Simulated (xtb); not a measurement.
# GFN2-xTB run of [CH3BF3]− (SMILES [BH3-]C(F)(F)F)

Wanted: a structure relaxation of [CH3BF3]−. 

The calculation is run with xtb 6.7.1.

1 further run of the same task is left out (set aside as unsound or not needed).

## 1. The system as given

[CH3BF3]−: 8 atoms, total charge -1, spin state singlet. As SMILES, `[BH3-]C(F)(F)F`. All atoms were displaced at random from a relaxed shape. The run starts from this shape.

Bond lengths: B1–C2 1.518 Å, C2–F3 1.426 Å, C2–F4 1.402 Å, C2–F5 1.266 Å, B1–H6 1.275 Å, B1–H7 1.126 Å, B1–H8 1.277 Å. Some angles: B1–C2–F3 122.6°, B1–C2–F4 117.2°, B1–C2–F5 116.4°, F3–C2–F4 96.9°, F3–C2–F5 95.1°, F4–C2–F5 104.6°, C2–B1–H6 105.1°, C2–B1–H7 111.8°, C2–B1–H8 107.3°, H6–B1–H7 114.1°.

## 2. A geometry optimisation at GFN2-xTB

xcontrol

```
$opt
   hessian=lindh-d2
$end
```

input.xyz

```xyz
8

B     -0.67530000     0.24825000     0.51390000
C      0.53084000    -0.06703000    -0.35218000
F      1.85716000    -0.11568000     0.16800000
F      0.55480000    -1.31563000    -0.98884000
F      0.79937000     0.76441000    -1.26873000
H     -0.75186000    -0.71848000     1.34222000
H     -0.59077000     1.26224000     0.99613000
H     -1.70844000     0.16967000    -0.23254000
```

The run is started by

```bash
xtb input.xyz --input xcontrol --gfn 2 -c -1 -o normal > out.txt
```

Log:

```text
* xtb version 6.7.1
[...]
          :  # basis functions                  23          :
[...]
          :  # electrons                        32          :
[...]
          :  Hamiltonian                  GFN2-xTB          :
[...]
          :  net charge                         -1          :
          :  unpaired electrons                  0          :
[...]
   *** convergence criteria satisfied after 10 iterations ***
[...]
   *** GEOMETRY OPTIMIZATION CONVERGED AFTER 8 ITERATIONS ***
[...]
   *** convergence criteria satisfied after 3 iterations ***
[...]
         ::                     SUMMARY                     ::
         :::::::::::::::::::::::::::::::::::::::::::::::::::::
         :: total energy             -19.354966507944 Eh    ::
         :: gradient norm              0.000622724938 Eh/a0 ::
         :: HOMO-LUMO gap             11.411980004771 eV    ::
         ::.................................................::
         :: SCC energy               -19.412757025671 Eh    ::
         :: -> isotropic ES            0.178475556908 Eh    ::
         :: -> anisotropic ES          0.004133842245 Eh    ::
         :: -> anisotropic XC         -0.014521105631 Eh    ::
         :: -> dispersion             -0.004795640229 Eh    ::
         :: repulsion energy           0.057790517727 Eh    ::
         :: add. restraining           0.000000000000 Eh    ::
         :: total charge              -1.000000000000 e     ::
         :::::::::::::::::::::::::::::::::::::::::::::::::::::
[...]
        16        2.0000           -0.2031615              -5.5283 (HOMO)
        17                          0.2162210               5.8837 (LUMO)
[...]
     #   Z          covCN         q      C6AA      α(0)
     1   5 B        3.661     0.149    19.871     7.243
     2   6 C        3.237     0.362    20.211     7.292
     3   9 F        0.789    -0.283    12.126     4.113
     4   9 F        0.789    -0.283    12.128     4.114
     5   9 F        0.789    -0.283    12.126     4.113
     6   1 H        0.924    -0.221    12.519     5.533
     7   1 H        0.924    -0.220    12.474     5.523
     8   1 H        0.924    -0.221    12.510     5.531
[...]
     #   Z sym  total        # sym  WBO       # sym  WBO       # sym  WBO
 ---------------------------------------------------------------------------
     1   5 B    3.624 --     7 H    0.934     8 H    0.934     6 H    0.934
                             2 C    0.783
     2   6 C    3.527 --     5 F    0.907     3 F    0.907     4 F    0.907
                             1 B    0.783
     3   9 F    1.002 --     2 C    0.907
     4   9 F    1.002 --     2 C    0.907
     5   9 F    1.002 --     2 C    0.907
     6   1 H    0.951 --     1 B    0.934
     7   1 H    0.951 --     1 B    0.934
     8   1 H    0.951 --     1 B    0.934
 ---------------------------------------------------------------------------
[...]
molecular dipole:
                 x           y           z       tot (Debye)
 q only:       -0.242       0.001       0.127
   full:       -0.043      -0.044      -0.014       0.161
molecular quadrupole (traceless):
[...]
          | TOTAL ENERGY              -19.354966507944 Eh   |
          | GRADIENT NORM               0.000622724938 Eh/α |
          | HOMO-LUMO GAP              11.411980004771 eV   |
           -------------------------------------------------
[...]
```

Standard error:

```text
normal termination of xtb
```

It also wrote xtbopt.xyz:

```text
8
 energy: -19.354966507944 gnorm: 0.000622724938 xtb: 6.7.1
B           -0.72562750060444        0.19290470195102        0.53776537147040
C            0.58701670572435       -0.10398146386539       -0.39236868846290
F            1.79336512339103       -0.11252002023440        0.26870451113821
F            0.59108313931786       -1.31401774171070       -1.04715581718131
F            0.80635514005945        0.79357100046892       -1.41142628895892
H           -0.77958513559838       -0.67959558096376        1.36826925929879
H           -0.56813858670428        1.27588195836731        1.04159193144606
H           -1.68866888558558        0.17550714598698       -0.18742027875033
```

Wall time 0.13 s (1 thread of Intel Xeon at 2.70GHz, shared host).

Steps, from the record of the run:

```tsv
step	energy from the first frame kept (eV)
0	0.0000
1	-0.4888
2	-0.6187
3	-0.6349
4	-0.6404
5	-0.6422
6	-0.6427
7	-0.6427
```

After the run. Bond lengths: B1–C2 1.636 Å, C2–F3 1.376 Å, C2–F4 1.376 Å, C2–F5 1.376 Å, B1–H6 1.206 Å, B1–H7 1.205 Å, B1–H8 1.206 Å. Some angles: B1–C2–F3 115.6°, B1–C2–F4 115.6°, B1–C2–F5 115.5°, F3–C2–F4 102.7°, F3–C2–F5 102.7°, F4–C2–F5 102.8°, C2–B1–H6 107.2°, C2–B1–H7 107.2°, C2–B1–H8 107.2°, H6–B1–H7 111.6°.

## 3. What came out

Level: GFN2-xTB.

| quantity | value |
| --- | --- |
| total energy at the end | -19.35497 Eh |
| HOMO energy | -5.53 eV |
| LUMO energy | 5.88 eV |
| HOMO–LUMO gap | 11.41 eV |
| dispersion energy | -12.59 kJ/mol |
| mean polarisability (D4 model) | 43.5 bohr³ |

At the final geometry: Bond lengths: B1–C2 1.636 Å, C2–F3 1.376 Å, C2–F4 1.376 Å, C2–F5 1.376 Å, B1–H6 1.206 Å, B1–H7 1.205 Å, B1–H8 1.206 Å. Some angles: B1–C2–F3 115.6°, B1–C2–F4 115.6°, B1–C2–F5 115.5°, F3–C2–F4 102.7°, F3–C2–F5 102.7°, F4–C2–F5 102.8°, C2–B1–H6 107.2°, C2–B1–H7 107.2°, C2–B1–H8 107.2°, H6–B1–H7 111.6°. The optimisation took 8 steps and changed the energy by -0.643 eV.
